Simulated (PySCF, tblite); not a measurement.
# C3H10BFSi2: geometry, infrared bands and NMR shifts

Aim: predict the infrared bands and NMR shifts of C3H10BFSi2 (`F[SiH2]BC1C[SiH2]C1`).

Programs: tblite 0.8.0 and PySCF 2.14.0, with density-fitted response routines of our own. Each step states its level of theory. These are calculated values for one molecule in the gas phase, unless marked as measured. Atoms are numbered from 0 throughout.

**1. The starting structure**

17 atoms, charge 0, multiplicity 1; geometry from: force field or distance geometry start.

Bonds of the start (Å): F0–Si1 1.67, Si1–B2 1.96, B2–C3 1.61, C3–C4 1.55, C4–Si5 1.86, Si5–C6 1.86, C6–C3 1.54, Si1–H7 1.47, Si1–H8 1.47, B2–H9 1.18, C3–H10 1.10, C4–H11 1.11, C4–H12 1.11, Si5–H13 1.48, Si5–H14 1.46, C6–H15 1.11, C6–H16 1.11.

**2. Relaxing the molecule with GFN2-xTB**

The job: settings as JSON, then the geometry in Å.

```
{"job": {"kind": "relax", "xc": "GFN2-xTB", "basis": "xTB"}, "charge": 0, "multiplicity": 1}
F     -2.949600     0.051100    -2.173200
Si    -2.883800    -0.456400    -0.578500
B     -1.019300    -0.801900    -0.088700
C      0.058200     0.384300    -0.180900
C      0.819200     0.588000     1.151800
Si     2.465200     0.238800     0.361500
C      1.274800     0.023300    -1.044900
H     -3.653000    -1.692100    -0.405000
H     -3.418800     0.581400     0.310900
H     -0.710600    -1.881300     0.262100
H     -0.409300     1.325100    -0.518200
H      0.582700    -0.154700     1.941300
H      0.747900     1.640400     1.512200
H      3.306100     1.442900     0.220300
H      3.053400    -1.021800     0.818800
H      1.280700    -1.025100    -1.404900
H      1.449000     0.770100    -1.841600
```

Started as:

```
> OMP_NUM_THREADS=1 python probes_run.py task.json out
```

This one command runs all jobs of the session in turn.

Output:

```text
step      E/eV     max force
  0    -569.76050    1.534
  1    -569.90360    0.843
  2    -569.97648    0.573
  3    -570.07153    0.849
  4    -570.13538    0.675
  5    -570.16961    0.412
  6    -570.18799    0.361
  7    -570.20406    0.285
  8    -570.21439    0.300
  9    -570.22161    0.188
 10    -570.22708    0.211
 11    -570.23201    0.209
 12    -570.23551    0.172
 13    -570.23734    0.110
 14    -570.23839    0.097
 15    -570.23940    0.079
 16    -570.24037    0.081
 17    -570.24103    0.062
 18    -570.24136    0.047
 19    -570.24160    0.038
 20    -570.24187    0.049
 21    -570.24219    0.046
 22    -570.24248    0.038
 23    -570.24267    0.026
 24    -570.24279    0.024
 25    -570.24289    0.027
 26    -570.24302    0.031
 27    -570.24315    0.030
 28    -570.24328    0.033
 29    -570.24338    0.031
 30    -570.24349    0.027
 31    -570.24361    0.038
 32    -570.24375    0.033
 33    -570.24387    0.025
 34    -570.24394    0.024
 35    -570.24400    0.024
 36    -570.24408    0.026
 37    -570.24418    0.033
 38    -570.24429    0.035
 39    -570.24442    0.029
 40    -570.24455    0.028
 41    -570.24468    0.033
 42    -570.24481    0.041
 43    -570.24495    0.042
 44    -570.24515    0.041
 45    -570.24547    0.055
 46    -570.24591    0.066
 47    -570.24638    0.062
 48    -570.24684    0.055
 49    -570.24730    0.053
 50    -570.24803    0.082
 51    -570.24925    0.115
 52    -570.25084    0.111
 53    -570.25203    0.147
 54    -570.25103    0.157
 55    -570.25406    0.083
 56    -570.25491    0.062
 57    -570.25682    0.093
 58    -570.25822    0.069
 59    -570.25953    0.135
 60    -570.26151    0.080
 61    -570.26320    0.104
 62    -570.26592    0.147
 63    -570.26765    0.077
 64    -570.26850    0.156
 65    -570.26972    0.064
 66    -570.27044    0.065
 67    -570.27202    0.077
 68    -570.27293    0.118
 69    -570.27437    0.123
 70    -570.27730    0.104
 71    -570.27851    0.216
 72    -570.28041    0.114
 73    -570.28168    0.112
 74    -570.28318    0.156
 75    -570.28440    0.099
 76    -570.28567    0.123
 77    -570.28666    0.095
 78    -570.28747    0.062
 79    -570.28827    0.053
 80    -570.28896    0.080
 81    -570.28953    0.094
 82    -570.29008    0.058
 83    -570.29055    0.038
 84    -570.29087    0.043
 85    -570.29108    0.075
 86    -570.29127    0.090
 87    -570.29172    0.053
 88    -570.29239    0.052
 89    -570.29304    0.073
 90    -570.29417    0.127
 91    -570.29547    0.133
 92    -570.29678    0.143
 93    -570.29676    0.148
 94    -570.29835    0.061
 95    -570.29889    0.054
 96    -570.29980    0.058
 97    -570.30020    0.051
 98    -570.30108    0.056
 99    -570.30205    0.052
100    -570.30319    0.060
101    -570.30412    0.076
102    -570.30485    0.103
103    -570.30588    0.119
104    -570.30735    0.095
105    -570.31072    0.060
106    -570.31293    0.076
107    -570.31599    0.113
108    -570.31836    0.114
109    -570.31828    0.340
110    -570.32271    0.207
111    -570.32561    0.110
112    -570.32740    0.102
113    -570.32940    0.118
114    -570.33089    0.079
115    -570.33245    0.070
116    -570.33395    0.105
117    -570.33542    0.105
118    -570.33644    0.093
119    -570.33718    0.065
120    -570.33783    0.067
121    -570.33866    0.055
122    -570.33990    0.072
123    -570.34092    0.060
124    -570.34179    0.058
125    -570.34249    0.061
126    -570.34303    0.060
127    -570.34359    0.053
128    -570.34418    0.055
129    -570.34467    0.045
130    -570.34498    0.040
131    -570.34518    0.034
132    -570.34537    0.050
133    -570.34557    0.060
134    -570.34579    0.058
135    -570.34601    0.045
136    -570.34623    0.036
137    -570.34644    0.038
138    -570.34667    0.046
139    -570.34694    0.046
140    -570.34732    0.050
141    -570.34779    0.051
142    -570.34835    0.057
143    -570.34899    0.059
144    -570.34969    0.058
145    -570.35029    0.050
146    -570.35079    0.055
147    -570.35119    0.045
148    -570.35169    0.050
149    -570.35222    0.049
150    -570.35308    0.053
151    -570.35399    0.064
152    -570.35451    0.063
153    -570.35450    0.154
154    -570.35536    0.057
155    -570.35561    0.037
156    -570.35601    0.032
157    -570.35666    0.065
158    -570.35728    0.072
159    -570.35811    0.056
160    -570.35840    0.071
161    -570.35880    0.070
162    -570.35911    0.037
163    -570.35938    0.030
164    -570.35995    0.042
165    -570.36036    0.044
166    -570.36075    0.037
167    -570.36096    0.027
168    -570.36109    0.022
169    -570.36115    0.021
170    -570.36121    0.020
171    -570.36126    0.015
172    -570.36132    0.017
173    -570.36137    0.015
174    -570.36140    0.010
175    -570.36142    0.009
```

Along the way: (not every step is listed)

| step | energy from step 0 (eV) | largest force (eV/Å) |
| --- | --- | --- |
| 0 | 0.0000 | 1.5343 |
| 1 | -0.1431 | 0.8434 |
| 2 | -0.2160 | 0.5727 |
| 3 | -0.3110 | 0.8495 |
| 4 | -0.3749 | 0.6751 |
| 5 | -0.4091 | 0.4122 |
| 6 | -0.4275 | 0.3607 |
| 7 | -0.4436 | 0.2850 |
| 8 | -0.4539 | 0.2998 |
| 24 | -0.4823 | 0.0240 |
| 40 | -0.4841 | 0.0277 |
| 56 | -0.4944 | 0.0619 |
| 72 | -0.5199 | 0.1139 |
| 88 | -0.5319 | 0.0515 |
| 104 | -0.5469 | 0.0949 |
| 120 | -0.5773 | 0.0667 |
| 136 | -0.5857 | 0.0357 |
| 152 | -0.5940 | 0.0629 |
| 168 | -0.6006 | 0.0216 |
| 170 | -0.6007 | 0.0196 |
| 171 | -0.6008 | 0.0151 |
| 172 | -0.6008 | 0.0166 |
| 173 | -0.6009 | 0.0151 |
| 174 | -0.6009 | 0.0100 |
| 175 | -0.6009 | 0.0087 |

Distances of close pairs at the start and the end, largest changes first:

| bond | before (Å) | after (Å) | change (Å) |
| --- | --- | --- | --- |
| C4–Si5 | 1.859 | 1.915 | +0.056 |
| B2–C3 | 1.605 | 1.550 | -0.056 |
| Si5–C6 | 1.855 | 1.904 | +0.049 |
| F0–Si1 | 1.675 | 1.630 | -0.044 |
| C4–H12 | 1.115 | 1.087 | -0.028 |
| C3–C4 | 1.548 | 1.574 | +0.026 |
| C6–H15 | 1.109 | 1.089 | -0.020 |
| C6–H16 | 1.106 | 1.088 | -0.018 |

The final coordinates are the input of the step that follows.

**3. Harmonic vibrations with GFN2-xTB**

The job: settings as JSON, then the geometry in Å.

```
{"job": {"kind": "ir", "xc": "GFN2-xTB", "basis": "xTB"}, "charge": 0, "multiplicity": 1}
F     -2.841890     1.324213    -0.454126
Si    -2.764157    -0.276248    -0.153420
B     -0.924787    -0.893605    -0.372491
C      0.196905     0.120878    -0.709673
C      0.437379     0.551909     0.785322
Si     2.327915     0.413147     0.513366
C      1.626652    -0.333340    -1.091551
H     -3.776775    -0.797437    -1.078930
H     -3.354710    -0.331266     1.191197
H     -0.617529    -2.008295    -0.155507
H     -0.080166     1.001465    -1.288052
H      0.057209    -0.178779     1.503322
H     -0.009651     1.510918     1.032608
H      2.984568     1.714648     0.386335
H      3.051516    -0.465576     1.432999
H      1.708023    -1.416883    -1.160317
H      1.972502     0.076281    -2.038038
```

Output:

```text
mode    cm-1     km/mol
  1      33.8      1.67
  2      60.4      0.50
  3      75.0      0.95
  4     102.8      2.58
  5     161.7     40.90
  6     269.7      5.03
  7     311.3      3.29
  8     400.9     40.30
  9     432.4     26.36
 10     458.7      7.05
 11     509.6     32.94
 12     614.1     82.88
 13     618.5    107.97
 14     654.2     84.26
 15     682.7     14.50
 16     710.9    151.37
 17     713.9     29.73
 18     738.1     52.58
 19     755.7     29.70
 20     767.5    302.62
 21     799.8    309.72
 22     809.9    184.33
 23     818.1    210.14
 24     912.7      6.17
 25     931.4     17.14
 26    1002.4      3.73
 27    1005.9      7.81
 28    1108.2     14.23
 29    1130.2     21.59
 30    1157.7      7.55
 31    1184.7      6.17
 32    1231.8      1.23
 33    1313.6      1.56
 34    1464.9      1.25
 35    1476.1      1.45
 36    2199.0    448.34
 37    2234.8    294.95
 38    2258.8    485.08
 39    2265.7    204.15
 40    2595.7    123.92
 41    2939.5     31.07
 42    2982.5      9.37
 43    2996.9     56.65
 44    3012.3     34.16
 45    3017.3     30.27
```

The strongest bands and the atoms that carry them (share of the mass-weighted mode):

| cm⁻¹ | km/mol | atoms |
| --- | --- | --- |
| 768 | 302.6 | H14 30 %, H13 22 % |
| 800 | 309.7 | Si1 28 %, F0 13 %, B2 13 % |
| 810 | 184.3 | C6 22 %, H16 16 %, C4 12 %, H12 11 % |
| 818 | 210.1 | H8 35 %, H7 35 % |
| 2199 | 448.3 | H8 72 %, H7 24 % |
| 2235 | 294.9 | H7 72 %, H8 25 % |
| 2259 | 485.1 | H14 74 %, H13 22 % |
| 2266 | 204.2 | H13 75 %, H14 23 % |

**4. Nuclear shieldings: PBE0/pcSseg-1**

The job, as its differences from that of step 3:

```diff
@@ -1,2 +1,2 @@
-{"job": {"kind": "ir", "xc": "GFN2-xTB", "basis": "xTB"}, "charge": 0, "multiplicity": 1}
+{"job": {"kind": "nmr", "xc": "PBE0", "basis": "pcSseg-1"}, "charge": 0, "multiplicity": 1}
 F     -2.841890     1.324213    -0.454126
```

With the program's defaults for keys left out, this is: GIAO PBE0/pcSseg-1 NMR shielding, non-relativistic, gas phase.

Output:

```text
coarse grid: 14880 points
cycle   1  E = -823.3174173023  dE =  5.415e-01  |g| = 6.422e-01  |ddm| = 3.657e+00
cycle   2  E = -823.2273109357  dE =  9.011e-02  |g| = 9.728e-01  |ddm| = 1.492e+00
cycle   3  E = -823.3994706516  dE = -1.722e-01  |g| = 5.451e-02  |ddm| = 9.578e-01
cycle   4  E = -823.3999471705  dE = -4.765e-04  |g| = 2.723e-02  |ddm| = 8.087e-02
cycle   5  E = -823.4001291388  dE = -1.820e-04  |g| = 7.140e-03  |ddm| = 3.570e-02
cycle   6  E = -823.4001413737  dE = -1.223e-05  |g| = 1.941e-03  |ddm| = 9.282e-03
cycle   7  E = -823.4001423106  dE = -9.369e-07  |g| = 2.958e-04  |ddm| = 2.145e-03
final grid: 134008 points
cycle   8  E = -823.4448042697  dE = -3.167e-05  |g| = 7.220e-03  |ddm| = 2.817e-02
cycle   9  E = -823.4447913036  dE =  1.297e-05  |g| = 1.002e-02  |ddm| = 1.751e-02
cycle  10  E = -823.4448184735  dE = -2.717e-05  |g| = 5.741e-04  |ddm| = 1.038e-02
cycle  11  E = -823.4448185539  dE = -8.042e-08  |g| = 1.797e-04  |ddm| = 7.673e-04
cycle  12  E = -823.4448185635  dE = -9.600e-09  |g| = 4.820e-05  |ddm| = 2.677e-04
cycle  13  E = -823.4448185640  dE = -5.282e-10  |g| = 1.957e-05  |ddm| = 6.214e-05
converged SCF energy = -823.4448185640

GIAO shielding tensors (ppm)
atom      isotropic    diamagn.    paramagn.     s11        s22        s33       span
  0 F      437.893     472.209     -34.316    400.159    451.519    462.001     61.842
  1 Si     346.643     877.523    -530.881    240.266    335.992    463.670    223.404
  2 B       32.570     197.810    -165.240    -28.497      1.819    124.388    152.885
  3 C      149.768     253.914    -104.146    113.525    153.288    182.490     68.965
  4 C      193.053     256.770     -63.717    154.909    194.774    229.474     74.565
  5 Si     384.182     880.066    -495.883    344.678    385.909    421.961     77.283
  6 C      169.912     251.859     -81.947    151.690    156.468    201.577     49.887
  7 H       26.104      27.335      -1.231     22.447     25.088     30.777      8.330
  8 H       26.071      27.737      -1.666     23.057     24.826     30.330      7.273
  9 H       24.958      31.558      -6.600     19.046     26.654     29.172     10.126
 10 H       27.751      34.210      -6.459     22.945     27.827     32.481      9.536
 11 H       31.385      33.386      -2.001     27.868     30.077     36.211      8.343
 12 H       31.265      32.771      -1.506     25.991     27.701     40.104     14.113
 13 H       26.582      29.124      -2.542     24.042     24.427     31.278      7.235
 14 H       26.816      28.933      -2.117     23.907     24.335     32.206      8.300
 15 H       29.935      31.003      -1.067     26.302     27.808     35.695      9.393
 16 H       29.845      30.278      -0.433     25.940     27.200     36.395     10.455
```

It took 83 s on 1 thread of Intel Xeon at 2.50GHz, shared host; peak memory 0.83 GiB.

The references, computed at this level on geometries of the same kind, shield at (ppm): ¹H TMS 31.72, ¹³C TMS 186.9, ²⁹Si TMS 349.2, ¹⁹F CFCl3 170.9, ¹¹B BF3·OEt2 100.1. Their shielding less the atom's gives the shift. The references are single molecules in the gas phase, so shifts against H2O, NH3, PH3, H3PO4 or CFCl3 are not on the usual liquid scales and can be off by tens of ppm. Atoms listed in one row are averaged.

| atoms | environment | σ (ppm) | δ (ppm) | δ scaled to CDCl3 |
| --- | --- | --- | --- | --- |
| C3 | sp3 CH bonded to B | 149.8 | 37.2 | 34.4 |
| C4, C6 | sp3 CH2 bonded to Si | 181.5 | 5.4 | 3.4 |
| H9 | hydrogen on a boron bonded to C, Si | 24.96 | 6.76 | – |
| H7, H8 | hydrogen on a silicon bonded to B, F | 26.09 | 5.63 | – |
| H13 | hydrogen on a silicon bonded to 2 C, in a 4-membered ring | 26.58 | 5.13 | – |
| H14 | hydrogen on a silicon bonded to 2 C, in a 4-membered ring | 26.82 | 4.90 | – |
| H10 | hydrogen on an sp3 CH bonded to B | 27.75 | 3.97 | 3.84 |
| H12, H16 | hydrogen on an sp3 CH2 bonded to Si | 30.56 | 1.16 | 1.20 |
| H11, H15 | hydrogen on an sp3 CH2 bonded to Si | 30.66 | 1.06 | 1.10 |
| F0 | fluorine bonded to Si | 437.9 | -266.9 | – |
| Si1 | silicon bonded to B, F, 2 H | 346.6 | 2.5 | – |
| Si5 | silicon bonded to 2 C, 2 H, in a 4-membered ring | 384.2 | -35.0 | – |
| B2 | boron bonded to C, Si, H | 32.6 | 67.5 | – |

The scaled column applies a straight-line fit of computed shieldings to shifts measured in CDCl3, and one for carbons that bear F (root-mean-square error 0.16 ppm for H, 1.9 ppm for C).

Charges from the same density, by scheme (e):

| atoms | Mulliken | IAO | Hirshfeld | ESP fit |
| --- | --- | --- | --- | --- |
| F0 | -0.45 | -0.56 | -0.22 | -0.33 |
| Si1 | 0.83 | 0.94 | 0.34 | 0.49 |
| B2 | -0.09 | -0.17 | 0.06 | -0.07 |
| C3 | -0.41 | -0.22 | -0.09 | 0.20 |
| C4, C6 | -0.49 | -0.53 | -0.15 | -0.43 |
| Si5 | 0.66 | 0.77 | 0.37 | 0.51 |

Mayer bond orders: F0–Si1 0.87, Si1–B2 0.96, B2–C3 0.98, C3–C4 0.92, C4–Si5 0.87, Si5–C6 0.95, C6–C3 0.98.

Ring of atoms C3, C4, Si5, C6: NICS(0) 0.1, NICS(1) -0.3, NICS(1)zz 6.2 ppm (means of both faces; NICS(1) differs between them: -1.4 and 0.8).

**5. Outcome**

```
                                                               quantity                                         value
                              strongest single infrared mode (GFN2-xTB)                         2259 cm⁻¹, 485 km/mol
                                           zero-point energy (GFN2-xTB)                                 74.2 kcal/mol
¹³C shifts against TMS (PBE0/pcSseg-1, means over atoms taken as alike)                                 37.2, 5.4 ppm
 ¹H shifts against TMS (PBE0/pcSseg-1, means over atoms taken as alike)  6.76, 5.63, 5.13, 4.90, 3.97, 1.16, 1.06 ppm
                               ¹⁹F shifts against CFCl3 (PBE0/pcSseg-1)                                    -266.9 ppm
                                ²⁹Si shifts against TMS (PBE0/pcSseg-1)                                2.5, -35.0 ppm
                            ¹¹B shifts against BF3·OEt2 (PBE0/pcSseg-1)                                      67.5 ppm
```

The optimisation took 175 steps and gained 0.601 eV; among the close pairs (by a distance rule), C4–Si5 changed most, from 1.859 to 1.915 Å. No mode is imaginary among the 45: a minimum at this level. The strongest single mode, at 2259 cm⁻¹, moves mainly H14. Unscaled tight-binding wavenumbers are off by several per cent, some by more. Its intensities can rank the bands wrongly. At PBE0/pcSseg-1: Shielding is most anisotropic at Si1 (span 223 ppm, paramagnetic term -531 ppm).
